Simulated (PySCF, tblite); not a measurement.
# C₅H₁₀GeO₃: geometry, infrared bands and NMR shifts

Aim: predict the infrared bands and NMR shifts of C₅H₁₀GeO₃ (`C=C([O][GeH3])[C@H](C)C(=O)O`).

The runs use tblite 0.8.0 and PySCF 2.14.0, with density-fitted response routines of our own; the level of theory stands in each step. All values are computed, except where a source is named. Atoms count from 0, in the outputs and in this text.

### 1 The starting structure

19 atoms, charge 0, multiplicity 1; geometry from: force field or distance geometry start.

Bonds of the start (Å): C0–C1 1.30, C1–O2 1.41, O2–Ge3 1.78, C1–C4 1.46, C4–C5 1.50, C4–C6 1.49, C6–O7 1.27, C6–O8 1.37, C0–H9 1.10, C0–H10 1.09, Ge3–H11 1.53, Ge3–H12 1.56, Ge3–H13 1.57, C4–H14 1.11, C5–H15 1.09, C5–H16 1.12, C5–H17 1.12, O8–H18 1.00.

### 2 Relaxing the molecule with GFN2-xTB

The job: settings as JSON, then the geometry in Å.

```
{"job": {"kind": "relax", "xc": "GFN2-xTB", "basis": "xTB"}, "charge": 0, "multiplicity": 1}
C      0.219400     1.673000    -0.898300
C      0.307600     0.679300    -0.062100
O      1.253900     0.792900     0.978400
Ge     2.803400    -0.071900     0.793500
C     -0.530600    -0.509100    -0.198000
C     -1.434500    -0.548700    -1.398600
C     -1.392100    -0.729500     1.000000
O     -1.311300    -1.788100     1.689600
O     -2.287000     0.222800     1.394600
H     -0.488200     1.688600    -1.734500
H      0.861100     2.545500    -0.747200
H      3.417700     0.192900    -0.581900
H      2.594300    -1.598900     1.029300
H      3.804800     0.459600     1.877900
H      0.153900    -1.379600    -0.269400
H     -0.985500    -0.197100    -2.328800
H     -1.698700    -1.622700    -1.591700
H     -2.380000    -0.008800    -1.131300
H     -2.917900     0.209000     2.171000
```

Run with:

```
$ OMP_NUM_THREADS=1 python probes_run.py task.json out
```

One launch serves the whole session: the jobs run in the order shown.

Standard output:

```text
step      E/eV     max force
  0    -813.59894    5.905
  1    -813.88141    6.469
  2    -814.13990    1.194
  3    -814.21926    0.880
  4    -814.35000    0.795
  5    -814.39156    0.530
  6    -814.43119    0.371
  7    -814.44353    0.341
  8    -814.45953    0.249
  9    -814.46855    0.232
 10    -814.47833    0.194
 11    -814.48621    0.219
 12    -814.49514    0.235
 13    -814.50468    0.236
 14    -814.51330    0.210
 15    -814.51898    0.158
 16    -814.52269    0.167
 17    -814.52613    0.149
 18    -814.52985    0.161
 19    -814.53307    0.114
 20    -814.53568    0.130
 21    -814.53850    0.149
 22    -814.54232    0.200
 23    -814.54721    0.222
 24    -814.55218    0.155
 25    -814.55621    0.139
 26    -814.55981    0.156
 27    -814.56416    0.170
 28    -814.56868    0.163
 29    -814.57192    0.109
 30    -814.57374    0.104
 31    -814.57503    0.082
 32    -814.57642    0.097
 33    -814.57778    0.087
 34    -814.57892    0.077
 35    -814.57987    0.080
 36    -814.58081    0.079
 37    -814.58182    0.077
 38    -814.58262    0.052
 39    -814.58318    0.058
 40    -814.58406    0.079
 41    -814.58543    0.115
 42    -814.58754    0.136
 43    -814.59017    0.126
 44    -814.59298    0.147
 45    -814.59567    0.137
 46    -814.59822    0.105
 47    -814.60064    0.099
 48    -814.60307    0.113
 49    -814.60604    0.145
 50    -814.60975    0.225
 51    -814.61318    0.282
 52    -814.61856    0.225
 53    -814.62445    0.361
 54    -814.62950    0.333
 55    -814.63769    0.318
 56    -814.64933    0.555
 57    -814.65574    0.826
 58    -814.66840    0.796
 59    -814.68218    0.247
 60    -814.69200    0.182
 61    -814.70321    0.299
 62    -814.70991    0.243
 63    -814.71721    0.187
 64    -814.72133    0.241
 65    -814.72552    0.172
 66    -814.73034    0.301
 67    -814.73494    0.177
 68    -814.74016    0.263
 69    -814.74504    0.196
 70    -814.74755    0.109
 71    -814.75005    0.116
 72    -814.75306    0.132
 73    -814.75700    0.198
 74    -814.76110    0.201
 75    -814.76543    0.217
 76    -814.76789    0.235
 77    -814.77300    0.386
 78    -814.77714    0.403
 79    -814.78663    0.346
 80    -814.79566    0.271
 81    -814.80764    0.251
 82    -814.81787    0.309
 83    -814.82724    0.341
 84    -814.83105    0.789
 85    -814.82738    0.446
 86    -814.84014    0.288
 87    -814.84358    0.336
 88    -814.85144    0.252
 89    -814.85492    0.162
 90    -814.85878    0.136
 91    -814.86200    0.123
 92    -814.86572    0.111
 93    -814.86954    0.111
 94    -814.87297    0.109
 95    -814.87528    0.096
 96    -814.87697    0.080
 97    -814.87907    0.093
 98    -814.88139    0.102
 99    -814.88389    0.110
100    -814.88607    0.129
101    -814.88761    0.083
102    -814.88857    0.112
103    -814.88934    0.067
104    -814.89005    0.051
105    -814.89088    0.059
106    -814.89147    0.055
107    -814.89212    0.066
108    -814.89269    0.058
109    -814.89334    0.057
110    -814.89410    0.067
111    -814.89500    0.074
112    -814.89587    0.054
113    -814.89657    0.077
114    -814.89714    0.062
115    -814.89769    0.079
116    -814.89827    0.063
117    -814.89892    0.082
118    -814.89945    0.050
119    -814.89990    0.056
120    -814.90027    0.060
121    -814.90065    0.052
122    -814.90115    0.045
123    -814.90179    0.062
124    -814.90247    0.062
125    -814.90301    0.047
126    -814.90338    0.047
127    -814.90367    0.053
128    -814.90395    0.048
129    -814.90418    0.044
130    -814.90435    0.033
131    -814.90452    0.037
132    -814.90472    0.045
133    -814.90495    0.046
134    -814.90513    0.041
135    -814.90527    0.033
136    -814.90542    0.034
137    -814.90560    0.040
138    -814.90577    0.038
139    -814.90589    0.026
140    -814.90596    0.015
141    -814.90601    0.017
142    -814.90606    0.014
143    -814.90609    0.014
144    -814.90612    0.013
145    -814.90616    0.013
146    -814.90621    0.015
147    -814.90625    0.017
148    -814.90629    0.014
149    -814.90632    0.013
150    -814.90636    0.013
151    -814.90640    0.013
152    -814.90645    0.014
153    -814.90650    0.017
154    -814.90655    0.016
155    -814.90661    0.016
156    -814.90666    0.016
157    -814.90671    0.014
158    -814.90674    0.012
159    -814.90676    0.010
160    -814.90679    0.012
161    -814.90681    0.013
162    -814.90684    0.016
163    -814.90686    0.012
164    -814.90689    0.010
165    -814.90691    0.010
166    -814.90693    0.010
167    -814.90695    0.008
```

Along the way: (not every step is listed)

| step | energy from step 0 (eV) | largest force (eV/Å) |
| --- | --- | --- |
| 0 | 0.0000 | 5.9052 |
| 1 | -0.2825 | 6.4686 |
| 2 | -0.5410 | 1.1937 |
| 3 | -0.6203 | 0.8799 |
| 4 | -0.7511 | 0.7950 |
| 5 | -0.7926 | 0.5299 |
| 6 | -0.8323 | 0.3714 |
| 7 | -0.8446 | 0.3408 |
| 8 | -0.8606 | 0.2494 |
| 23 | -0.9483 | 0.2223 |
| 38 | -0.9837 | 0.0517 |
| 53 | -1.0255 | 0.3607 |
| 68 | -1.1412 | 0.2629 |
| 83 | -1.2283 | 0.3411 |
| 98 | -1.2825 | 0.1021 |
| 113 | -1.2976 | 0.0767 |
| 128 | -1.3050 | 0.0476 |
| 143 | -1.3071 | 0.0142 |
| 158 | -1.3078 | 0.0117 |
| 162 | -1.3079 | 0.0158 |
| 163 | -1.3079 | 0.0116 |
| 164 | -1.3080 | 0.0100 |
| 165 | -1.3080 | 0.0104 |
| 166 | -1.3080 | 0.0105 |
| 167 | -1.3080 | 0.0076 |

Distances of close pairs at the start and the end, largest changes first:

| bond | before (Å) | after (Å) | change (Å) |
| --- | --- | --- | --- |
| Ge3–H13 | 1.569 | 1.493 | -0.076 |
| C1–O2 | 1.411 | 1.342 | -0.069 |
| C1–C4 | 1.461 | 1.528 | +0.068 |
| Ge3–H12 | 1.559 | 1.499 | -0.061 |
| C6–O7 | 1.266 | 1.211 | -0.055 |
| C5–H17 | 1.121 | 1.085 | -0.036 |
| C6–O8 | 1.365 | 1.330 | -0.035 |
| C5–H16 | 1.123 | 1.088 | -0.035 |

The next job starts from the end point, and lists it.

### 3 Vibrational analysis with GFN2-xTB

The job: settings as JSON, then the geometry in Å.

```
{"job": {"kind": "ir", "xc": "GFN2-xTB", "basis": "xTB"}, "charge": 0, "multiplicity": 1}
C     -0.017346     1.902747    -0.986793
C      0.422985     0.735147    -0.535408
O      1.687070     0.598778    -0.106399
Ge     2.521563    -0.391426     1.105305
C     -0.443710    -0.522333    -0.474331
C     -1.641636    -0.529215    -1.409231
C     -0.797333    -0.575662     0.983887
O      0.001076    -0.851161     1.851224
O     -2.042478    -0.209633     1.272880
H     -1.011162     2.034957    -1.365195
H      0.638966     2.753806    -1.005087
H      3.907447    -0.027287     0.652532
H      2.269361    -1.854257     0.899526
H      2.259977     0.114942     2.485345
H      0.220688    -1.366317    -0.689210
H     -1.314616    -0.344560    -2.428897
H     -2.133777    -1.498196    -1.369078
H     -2.362764     0.229997    -1.123479
H     -2.174114    -0.191075     2.234948
```

Standard output:

```text
mode    cm-1     km/mol
  1      59.7      1.27
  2      68.8      1.40
  3      74.3      3.76
  4     140.2     13.68
  5     171.9      4.14
  6     214.9      0.14
  7     260.4      0.20
  8     292.6      4.95
  9     304.6      1.56
 10     324.0     30.95
 11     401.9      2.95
 12     496.5     31.02
 13     516.0     19.00
 14     550.0     27.42
 15     566.7     83.30
 16     574.8     82.35
 17     624.1     58.98
 18     641.0    145.97
 19     697.5      7.31
 20     723.4     75.53
 21     762.0    282.72
 22     802.7    188.20
 23     822.1     39.29
 24     840.3     46.57
 25     857.9    162.25
 26     875.2     14.15
 27     987.0     54.61
 28    1032.9     60.50
 29    1074.0     27.34
 30    1130.4    172.11
 31    1151.8     77.68
 32    1197.8    129.57
 33    1221.7    119.15
 34    1271.5    146.43
 35    1318.3     14.04
 36    1380.6     12.74
 37    1408.5      6.23
 38    1485.5      3.96
 39    1498.2     10.55
 40    1691.5     66.61
 41    1734.5    571.81
 42    1943.6     70.21
 43    2010.2    509.09
 44    2040.7    453.82
 45    2931.1     22.38
 46    3039.7     23.66
 47    3050.7     17.88
 48    3066.2     11.80
 49    3135.4      6.47
 50    3179.2     18.70
 51    3428.3     40.08
```

The strongest bands and the atoms that carry them (share of the mass-weighted mode):

| cm⁻¹ | km/mol | atoms |
| --- | --- | --- |
| 762 | 282.7 | H12 34 %, H11 30 %, H13 30 % |
| 803 | 188.2 | H12 42 %, H13 33 %, H11 17 % |
| 858 | 162.2 | H11 49 %, H13 28 %, H12 21 % |
| 1130 | 172.1 | H18 28 %, C4 24 %, C5 14 %, O8 11 % |
| 1272 | 146.4 | C6 48 %, H14 25 % |
| 1734 | 571.8 | C6 61 %, O7 33 % |
| 2010 | 509.1 | H11 63 %, H12 34 % |
| 2041 | 453.8 | H13 79 %, H12 16 % |

### 4 NMR shieldings: PBE0/pcSseg-1

Same as in step 3 but for these lines:

```diff
@@ -1,2 +1,2 @@
-{"job": {"kind": "ir", "xc": "GFN2-xTB", "basis": "xTB"}, "charge": 0, "multiplicity": 1}
+{"job": {"kind": "nmr", "xc": "PBE0", "basis": "pcSseg-1"}, "charge": 0, "multiplicity": 1}
 C     -0.017346     1.902747    -0.986793
```

Method: GIAO PBE0/pcSseg-1 NMR shielding, non-relativistic, gas phase.

Standard output:

```text
coarse grid: 73576 points
cycle   1  E = -2497.9569070199  dE =  8.538e-01  |g| = 1.399e+00  |ddm| = 4.045e+00
cycle   2  E = -2497.5154178958  dE =  4.415e-01  |g| = 2.078e+00  |ddm| = 2.174e+00
cycle   3  E = -2498.1969202154  dE = -6.815e-01  |g| = 3.976e-01  |ddm| = 1.605e+00
cycle   4  E = -2498.2227534790  dE = -2.583e-02  |g| = 1.195e-01  |ddm| = 3.273e-01
cycle   5  E = -2498.2248700437  dE = -2.117e-03  |g| = 4.363e-02  |ddm| = 9.679e-02
cycle   6  E = -2498.2252154766  dE = -3.454e-04  |g| = 6.752e-03  |ddm| = 3.430e-02
cycle   7  E = -2498.2252220598  dE = -6.583e-06  |g| = 2.474e-03  |ddm| = 6.682e-03
final grid: 156424 points
cycle   8  E = -2498.2252893416  dE =  1.809e-06  |g| = 4.069e-03  |ddm| = 5.874e-03
cycle   9  E = -2498.2252827704  dE =  6.571e-06  |g| = 7.161e-03  |ddm| = 8.412e-03
cycle  10  E = -2498.2252923997  dE = -9.629e-06  |g| = 5.297e-04  |ddm| = 5.489e-03
cycle  11  E = -2498.2252924634  dE = -6.370e-08  |g| = 6.450e-05  |ddm| = 4.275e-04
cycle  12  E = -2498.2252924643  dE = -8.827e-10  |g| = 9.954e-06  |ddm| = 6.432e-05
converged SCF energy = -2498.2252924643

GIAO shielding tensors (ppm)
atom      isotropic    diamagn.    paramagn.     s11        s22        s33       span
  0 C       92.357     255.948    -163.591     -4.521    116.202    165.390    169.911
  1 C       20.845     255.298    -234.453    -85.312     51.055     96.792    182.104
  2 O      220.874     405.920    -185.046    108.630    244.798    309.194    200.563
  3 Ge    1415.529    2755.104   -1339.575   1310.565   1338.644   1597.377    286.812
  4 C      140.271     251.579    -111.307    131.733    142.631    146.451     14.718
  5 C      171.864     245.723     -73.859    161.440    169.779    184.372     22.932
  6 C        5.875     254.126    -248.251    -91.435     29.705     79.356    170.791
  7 O      -87.881     406.537    -494.418   -313.812   -197.752    247.921    561.733
  8 O      129.973     391.719    -261.746    -10.756    163.524    237.151    247.907
  9 H       27.347      33.159      -5.812     24.626     25.188     32.228      7.602
 10 H       26.957      30.902      -3.945     24.402     24.706     31.763      7.361
 11 H       26.879      28.705      -1.826     19.505     22.709     38.423     18.918
 12 H       26.219      29.607      -3.388     19.741     23.161     35.754     16.013
 13 H       26.419      29.445      -3.026     19.703     22.747     36.806     17.104
 14 H       28.662      33.366      -4.704     23.448     30.525     32.012      8.565
 15 H       30.522      29.639       0.884     26.070     28.308     37.190     11.120
 16 H       30.361      28.588       1.773     25.976     27.685     37.421     11.445
 17 H       29.862      30.677      -0.815     26.777     28.170     34.638      7.861
 18 H       25.645      31.138      -5.493     20.604     22.355     33.975     13.371
```

Run time: 61 s. Hardware: 1 thread of Arm Neoverse V1, shared host; peak memory 0.95 GiB.

The references, computed at this level on geometries of the same kind, shield at (ppm): 1H TMS 31.72, 13C TMS 186.9, 17O H2O 336.1, 73Ge GeMe4 1331. Their shielding less the atom's gives the shift. The references are single molecules in the gas phase, so shifts against H2O, NH3, PH3, H3PO4 or CFCl3 are not on the usual liquid scales and can be off by tens of ppm. Atoms listed in one row are averaged.

| atoms | environment | σ (ppm) | δ (ppm) |
| --- | --- | --- | --- |
| C6 | carboxylic acid carbon | 5.9 | 181.0 |
| C1 | alkene carbon bearing oxygen | 20.8 | 166.1 |
| C0 | β carbon of an enol-ether or enamine type C=C | 92.4 | 94.6 |
| C4 | sp3 CH α to a carbonyl | 140.3 | 46.7 |
| C5 | methyl carbon | 171.9 | 15.1 |
| H18 | hydrogen on an acid hydroxyl oxygen | 25.64 | 6.07 |
| H11, H12, H13 | hydrogen on a germanium bonded to O | 26.51 | 5.21 |
| H10 | hydrogen on a β carbon of an enol-ether or enamine type C=C | 26.96 | 4.76 |
| H9 | hydrogen on a β carbon of an enol-ether or enamine type C=C | 27.35 | 4.37 |
| H14 | hydrogen on an sp3 CH α to a carbonyl | 28.66 | 3.06 |
| H15, H16, H17 | hydrogen on a methyl carbon | 30.25 | 1.47 |
| O7 | carbonyl oxygen | -87.9 | 424.0 |
| O8 | acid hydroxyl oxygen | 130.0 | 206.1 |
| O2 | oxygen bonded to C, Ge | 220.9 | 115.2 |
| Ge3 | germanium bonded to O, 3 H | 1416 | -85 |

Charges from the same density, by scheme (e):

| atoms | Mulliken | IAO | Hirshfeld | ESP fit |
| --- | --- | --- | --- | --- |
| C0 | -0.17 | -0.41 | -0.15 | -0.72 |
| C1 | 0.16 | 0.22 | 0.07 | 0.38 |
| O2 | -0.70 | -0.56 | -0.21 | -0.42 |
| Ge3 | 0.57 | 0.75 | 0.37 | 0.49 |
| C4 | -0.39 | -0.18 | -0.03 | 0.02 |
| C5 | -0.16 | -0.42 | -0.12 | -0.55 |
| C6 | 0.55 | 0.54 | 0.22 | 0.68 |
| O7 | -0.45 | -0.47 | -0.23 | -0.56 |
| O8 | -0.35 | -0.46 | -0.15 | -0.57 |

Mayer bond orders: C0–C1 1.90, C1–O2 0.99, O2–Ge3 0.70, C1–C4 0.95, C4–C5 1.04, C4–C6 0.92, C6–O7 1.83, C6–O8 1.17.

### 5 What came out

| quantity | value |
| --- | --- |
| strongest single infrared mode (GFN2-xTB) | 1734 cm⁻¹, 572 km/mol |
| zero-point energy (GFN2-xTB) | 85.9 kcal/mol |
| 13C shifts against TMS (PBE0/pcSseg-1) | 181.0, 166.1, 94.6, 46.7, 15.1 ppm |
| 1H shifts against TMS (PBE0/pcSseg-1, means over atoms taken as alike) | 6.07, 5.21, 4.76, 4.37, 3.06, 1.47 ppm |
| 17O shifts against H2O (PBE0/pcSseg-1) | 424.0, 206.1, 115.2 ppm |
| 73Ge shifts against GeMe4 (PBE0/pcSseg-1) | -85 ppm |

Relaxing lowered the energy by 1.308 eV in 167 steps; the close pair that moved most is Ge3–H13, from 1.569 to 1.493 Å. All 51 modes are real, so the xTB geometry is a minimum. The strongest single mode, at 1734 cm⁻¹, moves mainly C6 and O7. GFN2-xTB is a fitted tight-binding method: band positions and strengths are rough. Its intensities can rank the bands wrongly. C6 (carboxylic acid carbon) lies farthest downfield among carbon, at 181.0 ppm; it is a carbonyl in resonance with an O or N lone pair, the region of acids, esters and amides. At PBE0/pcSseg-1: Shielding is most anisotropic at O7 (span 562 ppm, paramagnetic term -494 ppm). Spin-orbit coupling is left out, which matters for shieldings and couplings at and beside the heavy atoms.
